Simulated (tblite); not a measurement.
# GFN1-xTB run of C3H4Br (SMILES C=C[CH]Br)

What is the electronic atomisation energy of C3H4Br at GFN1-xTB? 

The calculation is run with tblite 0.8.0.

17 further runs of the same task are left out: 2 that didn't finish, 15 set aside as unsound or not needed.

## Step 1: Starting point

The species is C3H4Br (8 atoms), meant as a doublet with charge 0. SMILES: `C=C[CH]Br`. The shape was relaxed beforehand at GFN1-xTB.

Bond lengths: C1–C2 1.367 Å, C2–C3 1.383 Å, C3–Br4 1.884 Å, C1–H5 1.079 Å, C1–H6 1.081 Å, C2–H7 1.088 Å, C3–H8 1.079 Å. Angles: C1–C2–C3 126.3°, C2–C3–Br4 123.7°, C1–C2–H7 118.3°, C3–C2–H7 115.4°, C2–C1–H5 121.4°, C2–C1–H6 121.5°, C2–C3–H8 121.3°, Br4–C3–H8 115.0°, H5–C1–H6 117.1°.

## Step 2: The harmonic vibrations at GFN1-xTB

molecule.xyz reads:

```xyz
8
start geometry
C      0.104652     1.227512     0.191849
C      0.540029    -0.066189     0.118860
C     -0.225187    -1.169796    -0.212469
Br    -2.059364    -1.082529    -0.635377
H      0.773054     2.031630     0.459419
H     -0.922833     1.490499    -0.015445
H      1.585922    -0.271940     0.338458
H      0.203737    -2.159166    -0.245306
```

xtb_job.py reads:

```python
import json
import numpy as np
from tblite.interface import Calculator
from tblite.interface import symbols_to_numbers
from ase.data import atomic_masses

symbols = list(map(str, np.loadtxt("molecule.xyz", skiprows=2, usecols=0, dtype=str, ndmin=1)))
numbers = np.array(symbols_to_numbers(symbols))
positions = np.loadtxt("molecule.xyz", skiprows=2, usecols=(1, 2, 3), ndmin=2) / 0.529177210903

calc = Calculator("GFN1-xTB", numbers, positions, charge=0, uhf=1)
calc.set("verbosity", 0)
calc.set("accuracy", 0.01)
calc.add("spin-polarization", 1.0)
result = calc.singlepoint()
h = 0.005  # bohr
n = positions.size
H, D = np.zeros((n, n)), np.zeros((n, 3))
for a in range(n):
    g, d = [], []
    for sign in (1, -1):
        x = positions.ravel().copy()
        x[a] += sign * h
        calc.update(x.reshape(-1, 3))
        y = calc.singlepoint()
        g.append(y.get('gradient').ravel())
        d.append(y.get('dipole'))
    H[a], D[a] = (g[0] - g[1]) / (2 * h), (d[0] - d[1]) / (2 * h)
mass = np.repeat(atomic_masses[numbers], 3)
H = (H + H.T) / 2 / np.sqrt(np.outer(mass, mass))
# project out translations and rotations
com = positions - atomic_masses[numbers] @ positions / atomic_masses[numbers].sum()
T = [np.tile(v, len(numbers)) for v in np.eye(3)] + [np.cross(com, v).ravel() for v in np.eye(3)]
U, sv, _ = np.linalg.svd((np.array(T) * np.sqrt(mass)).T)
Q = U[:, (sv > 1e-3 * sv.max()).sum():]
w, V = np.linalg.eigh(Q.T @ H @ Q)
freq = np.sign(w) * np.sqrt(np.abs(w)) * 5140.487
inten = (((Q @ V).T / np.sqrt(mass)) @ D) ** 2
inten = inten.sum(axis=1) * 974.88
print(f"E = {result.get('energy'):.8f} Eh, max gradient {np.abs(result.get('gradient')).max():.2e} Eh/bohr")
print("mode   frequency/cm^-1   IR/(km/mol)")
for i, (v, s) in enumerate(zip(freq, inten), 1):
    print(f"{i:4d} {v:14.2f} {s:14.3f}")
zpe = freq[freq > 0].sum() / 2 / 219474.63
print(f"imaginary modes: {(freq < -10).sum()}, zero-point energy {zpe:.6f} Eh = {zpe * 2625.4996:.4f} kJ/mol")
out = {k: np.asarray(result.get(k)).tolist() for k in ("energy", "gradient", "charges", "dipole", "orbital-energies", "orbital-occupations")}
out.update(symbols=symbols, positions=(positions * 0.529177210903).tolist(), frequencies=freq.tolist(), intensities=inten.tolist(), zpe=zpe)
json.dump(out, open("results.json", "w"))
```

Started as:

```console
$ python xtb_job.py
```

The log of the run:

```text
E = -12.29563573 Eh, max gradient 2.19e-05 Eh/bohr
mode   frequency/cm^-1   IR/(km/mol)
   1         190.93          0.095
   2         254.46          0.034
   3         500.34          2.053
   4         519.75         10.643
   5         622.39         20.749
   6         733.34          4.194
   7         746.59         24.231
   8         928.63          9.278
   9         979.44          2.724
  10        1121.12          0.918
  11        1239.44          4.004
  12        1304.75         17.048
  13        1381.29          5.930
  14        1462.28          5.210
  15        3069.20         10.462
  16        3122.75          5.144
  17        3141.37          9.728
  18        3179.15          8.648
imaginary modes: 0, zero-point energy 0.055809 Eh = 146.5260 kJ/mol
```

Wall time 1.3 s (1 thread of Intel Xeon at 2.50GHz (Skylake/Cascade Lake), shared host).

## Step 3: The Br atom: the energy at GFN1-xTB

job.py reads:

```python
# GFN1-xTB single point with ASE
import json
import numpy as np
from ase import Atoms
from ase.units import Bohr
from tblite.ase import TBLite
from ase.units import kcal, mol as mol_
from ase.units import Debye

mol = Atoms(["Br"], positions=Bohr * np.array([
    [0.000000, 0.000000, 0.000000],
]))
start = mol.get_positions()

mol.calc = TBLite(
    method="GFN1-xTB",
    multiplicity=2,
    accuracy=0.1,
    spin_polarization=1.0,
)
print(f"E: {mol.get_potential_energy() / (kcal / mol_):.6f} kcal/mol")
print(f"Dipole: {np.linalg.norm(mol.get_dipole_moment()) / Debye:.4f} D")
for a, q in zip(mol, mol.get_charges()):
    print(f"{a.symbol}{a.index + 1} {q:+.4f}")
json.dump(dict(energy=mol.get_potential_energy(), forces=mol.get_forces().tolist(), dipole=mol.get_dipole_moment().tolist(), charges=mol.get_charges().tolist(),
               symbols=mol.get_chemical_symbols(), start=start.tolist(), final=mol.positions.tolist()), open("results.json", "w"))
```

Run the same way, it converges to -3.82488 Eh (log not shown).

## Step 4: The C atom: a single-point energy at GFN1-xTB

xtb_job.py reads:

```python
"""GFN1-xTB single point"""
import json
import numpy as np
from tblite.interface import Calculator

symbols = ["C"]
numbers = np.array([6])
positions = np.array([
    [0.000000, 0.000000, 0.000000],
]) / 0.5291772  # angstrom to bohr

calc = Calculator("GFN1-xTB", numbers, positions, charge=0, uhf=2)
calc.set("accuracy", 0.1)
calc.add("spin-polarization", 1.0)
res = calc.singlepoint()

print(f"E(total): {res.get('energy') * 27.211386:.8f} eV")
eps = np.atleast_2d(res.get("orbital-energies")) * 27.211386
occ = np.atleast_2d(res.get("orbital-occupations"))
filled = occ.sum(axis=0) if eps.shape[0] == 1 else occ[0]
homo = np.nonzero(filled > 0.5)[0].max()
print(f"HOMO {eps[0, homo]:.4f} eV")
if homo + 1 < eps.shape[1]:
    print(f"LUMO {eps[0, homo + 1]:.4f} eV, gap {eps[0, homo + 1] - eps[0, homo]:.4f} eV")
mu = res.get("dipole") * 2.541746
print(f"Dipole moment: {np.linalg.norm(mu):.4f} D, components " + " ".join(f"{c:.4f}" for c in mu))
q = res.get("charges")
print("Charges:", " ".join(f"{s}{i + 1}={c:+.4f}" for i, (s, c) in enumerate(zip(symbols, q))))
out = {k: np.asarray(res.get(k)).tolist() for k in ("energy", "gradient", "charges", "dipole", "orbital-energies", "orbital-occupations")}
out.update(symbols=symbols, positions=(positions * 0.529177210903).tolist())
json.dump(out, open("results.json", "w"))
```

Run the same way, it converges to -1.78467 Eh (log not shown).

## Step 5: The H atom: the energy at GFN1-xTB

calc.py reads:

```python
import json
import numpy as np
from ase import Atom, Atoms
from tblite.ase import TBLite
from ase.units import kJ, mol as mol_
from ase.units import Debye

system = Atoms([
    Atom("H", (0.000000, 0.000000, 0.000000)),
])
start = system.get_positions()

system.calc = TBLite(
    method="GFN1-xTB",
    multiplicity=2,
    accuracy=0.1,
    spin_polarization=1.0,
)
print(f"E: {system.get_potential_energy() / (kJ / mol_):.6f} kJ/mol")
print(f"Dipole: {np.linalg.norm(system.get_dipole_moment()) / Debye:.4f} D")
print("Charges:", np.round(system.get_charges(), 4))
json.dump(dict(energy=system.get_potential_energy(), forces=system.get_forces().tolist(), dipole=system.get_dipole_moment().tolist(), charges=system.get_charges().tolist(),
               symbols=system.get_chemical_symbols(), start=start.tolist(), final=system.positions.tolist()), open("results.json", "w"))
```

Run the same way, it converges to -0.43724 Eh (log not shown).

## Step 6: Summary of results

At GFN1-xTB:

```
                                       quantity         value
                         molecule: total energy  -12.29564 Eh
                        molecule: dipole moment        1.32 D
molecule: HOMO energy (as the program lists it)     -10.06 eV
molecule: LUMO energy (as the program lists it)      -6.49 eV
             molecule: largest force on an atom    0.001 eV/Å
           molecule: lowest harmonic wavenumber      191 cm⁻¹
          molecule: highest harmonic wavenumber     3179 cm⁻¹
                    molecule: zero-point energy  146.5 kJ/mol
                          Br atom: total energy   -3.82488 Eh
                         Br atom: dipole moment        0.00 D
              Br atom: largest force on an atom    0.000 eV/Å
                           C atom: total energy   -1.78467 Eh
                          C atom: dipole moment        0.00 D
  C atom: HOMO energy (as the program lists it)     -11.29 eV
               C atom: largest force on an atom    0.000 eV/Å
                           H atom: total energy   -0.43724 Eh
                          H atom: dipole moment        0.00 D
               H atom: largest force on an atom    0.000 eV/Å
                  electronic atomisation energy     37.219 eV
```

**Reading.** Taking the molecule apart into free atoms costs 37.22 eV (3591 kJ/mol), before zero-point energy and without spin-orbit coupling. Tight-binding and semi-empirical models aren't fitted to free atoms, so this value can be far from the true one. All 18 modes (molecule) are real, so the shape is a minimum at this level.
